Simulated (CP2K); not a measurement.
# CH5BO2Si (SMILES C[SiH]1OB1O): a chain of runs

We compute energy and gradient (GFN2-xTB), then energy and forces, then energy and forces, then energy and forces, then energy and gradient, then energy and gradient of CH5BO2Si. 

The calculation is run with CP2K 2026.2.

1 further run of the same task is left out (set aside as unsound or not needed).

## (1) The system as given

The species is CH5BO2Si (10 atoms), meant as a singlet with charge 0. As SMILES, `C[SiH]1OB1O`. One bond was lengthened or shortened from a relaxed shape.

Bond lengths: C1–Si2 1.710 Å, Si2–O3 1.785 Å, Si2–B4 1.879 Å, O3–B4 1.356 Å, B4–O5 1.328 Å, C1–H6 1.087 Å, C1–H7 1.086 Å, C1–H8 1.088 Å, Si2–H9 1.464 Å, O5–H10 0.960 Å. Some angles: C1–Si2–O3 108.3°, C1–Si2–B4 124.3°, O3–Si2–B4 43.3°, Si2–O3–B4 72.0°, Si2–B4–O3 64.6°, Si2–B4–O5 160.8°, O3–B4–O5 134.6°, C1–Si2–H9 110.6°, O3–Si2–H9 103.5°, B4–Si2–H9 121.4°.

## (2) Energy and forces at GFN2-xTB (run 1)

molecule.xyz

```xyz
10

C     -1.493698    -0.513828     0.334682
Si    -0.006610     0.219240     0.752120
O      1.291460    -0.571530    -0.183380
B      1.297950     0.748460    -0.492660
O      2.024860     1.513190    -1.299530
H     -1.705908    -0.417558    -0.727528
H     -2.315508    -0.059108     0.879952
H     -1.488658    -1.575118     0.572822
H      0.342360    -0.080240     2.141560
H      2.714690     1.062300    -1.792510
```

qs.inp

```
&GLOBAL
 PROJECT_NAME qs
 RUN_TYPE ENERGY_FORCE
 PRINT_LEVEL MEDIUM
&END GLOBAL

&FORCE_EVAL
 METHOD QUICKSTEP
 &DFT
  CHARGE 0
  MULTIPLICITY 1
  &QS
   METHOD XTB
   EPS_DEFAULT 1.0E-10
   &XTB
    GFN_TYPE TBLITE
    &TBLITE
     METHOD GFN2
    &END TBLITE
    CHECK_ATOMIC_CHARGES F
   &END XTB
  &END QS
  &POISSON
   PERIODIC NONE
   POISSON_SOLVER ANALYTIC
  &END POISSON
  ! SCF settings
  &SCF
   SCF_GUESS ATOMIC
   EPS_SCF 1.0E-06
   MAX_SCF 150
   ADDED_MOS 2
   &DIAGONALIZATION
    ALGORITHM STANDARD
   &END DIAGONALIZATION
   &MIXING
    METHOD DIRECT_P_MIXING
    ALPHA 0.4
   &END MIXING
   &SMEAR ON
    METHOD FERMI_DIRAC
    ELECTRONIC_TEMPERATURE [K] 300
   &END SMEAR
  &END SCF
  &PRINT
   &MOMENTS
    PERIODIC F
    REFERENCE COM
    MAX_MOMENT 1
   &END MOMENTS
   &MO ON
    ENERGIES T
    OCCUPATION_NUMBERS T
    NDIGITS 6
    &EACH
     QS_SCF 0
    &END EACH
    ADD_LAST NUMERIC
   &END MO
   &HIRSHFELD OFF
   &END HIRSHFELD
  &END PRINT
 &END DFT
 ! atoms, cell and kinds
 &SUBSYS
  &CELL
   ABC [angstrom] 17 15.1 15.9
   PERIODIC NONE
  &END CELL
  &TOPOLOGY
   COORD_FILE_NAME molecule.xyz
   COORD_FILE_FORMAT XYZ
   &CENTER_COORDINATES
   &END CENTER_COORDINATES
  &END TOPOLOGY
 &END SUBSYS
 ! extra output
 &PRINT
  &FORCES ON
  &END FORCES
 &END PRINT
&END FORCE_EVAL
```

Run with:

```console
$ OMP_NUM_THREADS=1 cp2k.psmp -i qs.inp > qs.out 2>&1
```

What it wrote:

```text
CP2K| version string:                                       CP2K version 2026.2
[...]
 GLOBAL| Method name                                                        CP2K
[...]
 GLOBAL| Run type                                                   ENERGY_FORCE
[...]
                             - Atoms:                                         10
[...]
                             - Spherical basis functions:                     30
[...]
 Number of electrons:                                                         28
[...]
  *** SCF run converged in    17 steps ***
[...]
  Fermi energy:                                                -0.23287556494129
[...]
 TB_DIPOLE| Moment [Debye]         -0.72409701       1.72931921       0.15122072
 TB_DIPOLE| Derivative [a.u.]       0.00000000       0.00000000       0.00000000
[...]
 ENERGY| Total FORCE_EVAL ( QS ) energy [hartree]            -15.815743350472410
 FORCES| Atomic forces [hartree/bohr]
 FORCES|   Atom     x               y               z               |f|
 FORCES|      1 -1.06381444E-01 -5.03907765E-02 -2.92497435E-02   1.21292165E-01
 FORCES|      2  1.15822309E-01  5.61813881E-02  3.12385996E-02   1.32465112E-01
 FORCES|      3  4.36914063E-04  5.38432178E-04 -6.47338661E-04   9.48604475E-04
 FORCES|      4  1.90869388E-03  6.27025746E-04  7.20945910E-04   2.13448743E-03
 FORCES|      5  2.51242243E-04  1.34198538E-04 -3.02545027E-04   4.15530270E-04
 FORCES|      6 -4.71348282E-03 -2.19592162E-03 -1.85434147E-03   5.52064982E-03
 FORCES|      7 -4.88247804E-03 -2.31224370E-03 -1.11215985E-03   5.51561078E-03
 FORCES|      8 -4.63048318E-03 -3.48793285E-03 -1.08003340E-03   5.89690785E-03
 FORCES|      9  2.16289831E-03  1.01661346E-03  2.23294725E-03   3.27073164E-03
 FORCES|     10  2.58298257E-05 -1.10783289E-04  5.36691363E-05   1.25779542E-04
 FORCES| Sum    -4.12132351E-17  2.40421832E-17  5.71239020E-18
 FORCES| Total atomic force                                       4.80540188E-17
[...]
```

Run time: 0.28 s. Hardware: 1 thread of Arm Neoverse V1, shared host.

## (3) Energy and gradient at GFN2-xTB (run 2)

molecule.xyz

```xyz
10

C     -1.576329    -0.554561     0.311487
Si    -0.006610     0.219240     0.752120
O      1.291460    -0.571530    -0.183380
B      1.297950     0.748460    -0.492660
O      2.024860     1.513190    -1.299530
H     -1.788539    -0.458291    -0.750723
H     -2.398139    -0.099841     0.856757
H     -1.571289    -1.615851     0.549627
H      0.342360    -0.080240     2.141560
H      2.714690     1.062300    -1.792510
```

qs.inp

```
&GLOBAL
   PROJECT_NAME qs
   RUN_TYPE ENERGY_FORCE
   PRINT_LEVEL MEDIUM
&END

&FORCE_EVAL
   METHOD QS
   &DFT
      &QS
         METHOD XTB
         EPS_DEFAULT 1.0E-10
         &XTB
            GFN_TYPE TBLITE
            &TBLITE
               METHOD GFN2
            &END
            CHECK_ATOMIC_CHARGES F
         &END
      &END
      &POISSON
         PERIODIC NONE
         POISSON_SOLVER ANALYTIC
      &END
      # self-consistent field
      &SCF
         SCF_GUESS ATOMIC
         EPS_SCF 1.0E-06
         MAX_SCF 150
         ADDED_MOS 2
         &DIAGONALIZATION
            ALGORITHM STANDARD
         &END
         &MIXING
            METHOD DIRECT_P_MIXING
            ALPHA 0.4
         &END
         &SMEAR ON
            METHOD FERMI_DIRAC
            ELECTRONIC_TEMPERATURE [K] 300
         &END
      &END
      &PRINT
         &MOMENTS
            PERIODIC F
            REFERENCE COM
            MAX_MOMENT 1
         &END
         &MO ON
            ENERGIES T
            OCCUPATION_NUMBERS T
            NDIGITS 6
            &EACH
               QS_SCF 0
            &END
            ADD_LAST NUMERIC
         &END
         &HIRSHFELD OFF
         &END
      &END
   &END
   &SUBSYS
      # box in angstrom
      &CELL
         ABC 17.1 15.1 15.9
         PERIODIC NONE
      &END
      &TOPOLOGY
         COORD_FILE_NAME molecule.xyz
         COORD_FILE_FORMAT XYZ
         &CENTER_COORDINATES
         &END
      &END
   &END
   # extra output
   &PRINT
      &FORCES ON
      &END
   &END
&END
```

Run with:

```console
$ OMP_NUM_THREADS=1 cp2k.psmp -i qs.inp > qs.out 2>&1
```

What it wrote:

```text
CP2K| version string:                                       CP2K version 2026.2
[...]
 GLOBAL| Method name                                                        CP2K
[...]
 GLOBAL| Run type                                                   ENERGY_FORCE
[...]
                             - Atoms:                                         10
[...]
                             - Spherical basis functions:                     30
[...]
 Number of electrons:                                                         28
[...]
  *** SCF run converged in    17 steps ***
[...]
  Fermi energy:                                                -0.23315195885216
[...]
 TB_DIPOLE| Moment [Debye]         -0.64478905       1.77142881       0.18865151
 TB_DIPOLE| Derivative [a.u.]       0.00000000       0.00000000       0.00000000
[...]
 ENERGY| Total FORCE_EVAL ( QS ) energy [hartree]            -15.831908584121459
 FORCES| Atomic forces [hartree/bohr]
 FORCES|   Atom     x               y               z               |f|
 FORCES|      1 -3.74155654E-02 -1.75778309E-02 -1.02043908E-02   4.25797401E-02
 FORCES|      2  4.18104454E-02  2.00656444E-02  1.10162819E-02   4.76665700E-02
 FORCES|      3  4.51126038E-05  2.87090173E-04 -2.17259143E-04   3.62846317E-04
 FORCES|      4  7.99527396E-04  2.85185176E-04  3.77425705E-04   9.28991283E-04
 FORCES|      5  2.09573844E-04  9.17290079E-05 -1.74876795E-04   2.87953643E-04
 FORCES|      6 -2.15397213E-03 -9.89324105E-04 -7.78041953E-04   2.49473594E-03
 FORCES|      7 -2.12347914E-03 -1.11046149E-03 -5.45605625E-04   2.45763583E-03
 FORCES|      8 -2.13644713E-03 -1.51909616E-03 -5.46441551E-04   2.67780841E-03
 FORCES|      9  9.70329723E-04  5.12879771E-04  1.05811065E-03   1.52452733E-03
 FORCES|     10 -5.52512235E-06 -4.58158495E-05  1.47975939E-05   4.84622309E-05
 FORCES| Sum    -1.50626175E-16  1.13726032E-16 -1.37791932E-16
 FORCES| Total atomic force                                       2.33684555E-16
[...]
```

Wall time 0.28 s (1 thread of Arm Neoverse V1, shared host).

## (4) Energy and forces at GFN2-xTB (run 3)

molecule.xyz

```xyz
10

C     -1.658959    -0.595294     0.288292
Si    -0.006610     0.219240     0.752120
O      1.291460    -0.571530    -0.183380
B      1.297950     0.748460    -0.492660
O      2.024860     1.513190    -1.299530
H     -1.871169    -0.499024    -0.773918
H     -2.480769    -0.140574     0.833562
H     -1.653919    -1.656584     0.526432
H      0.342360    -0.080240     2.141560
H      2.714690     1.062300    -1.792510
```

molecule.inp

```
&GLOBAL
  PROJECT_NAME molecule
  RUN_TYPE ENERGY_FORCE
  PRINT_LEVEL MEDIUM
&END
&FORCE_EVAL
  METHOD QUICKSTEP
  &DFT
    &QS
      METHOD XTB
      EPS_DEFAULT 1.0E-10
      &XTB
        GFN_TYPE TBLITE
        &TBLITE
          METHOD GFN2
        &END
        CHECK_ATOMIC_CHARGES F
      &END
    &END
    &POISSON
      PERIODIC NONE
      POISSON_SOLVER ANALYTIC
    &END
    &SCF
      SCF_GUESS ATOMIC
      EPS_SCF 1.0E-06
      MAX_SCF 150
      ADDED_MOS 2
      &DIAGONALIZATION
        ALGORITHM STANDARD
      &END
      &MIXING
        METHOD DIRECT_P_MIXING
        ALPHA 0.4
      &END
      &SMEAR ON
        METHOD FERMI_DIRAC
        ELECTRONIC_TEMPERATURE [K] 300
      &END
    &END
    &PRINT
      &MOMENTS
        PERIODIC F
        REFERENCE COM
        MAX_MOMENT 1
      &END
      &MO ON
        ENERGIES T
        OCCUPATION_NUMBERS T
        NDIGITS 6
        &EACH
          QS_SCF 0
        &END
        ADD_LAST NUMERIC
      &END
      &HIRSHFELD OFF
      &END
    &END
  &END
  &SUBSYS
    &CELL
      ABC 17.2 15.2 15.9
      PERIODIC NONE
    &END
    &TOPOLOGY
      COORD_FILE_NAME molecule.xyz
      COORD_FILE_FORMAT XYZ
      &CENTER_COORDINATES
      &END
    &END
  &END
  &PRINT
    &FORCES ON
    &END
  &END
&END
```

Run with:

```console
$ OMP_NUM_THREADS=1 cp2k.psmp -i molecule.inp -o molecule.out
```

What it wrote:

```text
CP2K| version string:                                       CP2K version 2026.2
[...]
 GLOBAL| Method name                                                        CP2K
[...]
 GLOBAL| Run type                                                   ENERGY_FORCE
[...]
                             - Atoms:                                         10
[...]
                             - Spherical basis functions:                     30
[...]
 Number of electrons:                                                         28
[...]
  *** SCF run converged in    18 steps ***
[...]
  Fermi energy:                                                -0.23345544515201
[...]
 TB_DIPOLE| Moment [Debye]         -0.56275593       1.81849564       0.22707305
 TB_DIPOLE| Derivative [a.u.]       0.00000000       0.00000000       0.00000000
[...]
 ENERGY| Total FORCE_EVAL ( QS ) energy [hartree]            -15.835983214450041
 FORCES| Atomic forces [hartree/bohr]
 FORCES|   Atom     x               y               z               |f|
 FORCES|      1  4.59665347E-05  4.32420610E-05  7.53794391E-05   9.83100096E-05
 FORCES|      2  1.17857768E-04 -1.67380641E-04 -2.46434335E-04   3.20369496E-04
 FORCES|      3 -1.60254023E-04  6.33669129E-05  1.79428983E-04   2.48779978E-04
 FORCES|      4 -1.51678796E-04  1.27524567E-05  3.81009936E-05   1.56910064E-04
 FORCES|      5  1.50529040E-04  2.43889198E-05 -4.75761046E-05   1.59741344E-04
 FORCES|      6 -1.21402699E-05  4.39978399E-05  9.29481424E-06   4.65788540E-05
 FORCES|      7  8.95881324E-05 -4.59607937E-05 -4.88029498E-06   1.00807963E-04
 FORCES|      8 -2.15493995E-05 -2.44217468E-05 -5.69116514E-05   6.55723600E-05
 FORCES|      9 -2.58803721E-05  3.53637595E-05  8.84892662E-05   9.87458323E-05
 FORCES|     10 -3.24386148E-05  1.46512321E-05 -3.48911109E-05   4.98428726E-05
 FORCES| Sum     9.19538968E-17  2.10772290E-16  2.77420231E-17
 FORCES| Total atomic force                                       2.31624907E-16
[...]
```

Run time: 0.28 s. Hardware: 1 thread of Arm Neoverse V1, shared host.

(Continued in part 2 of 2.)
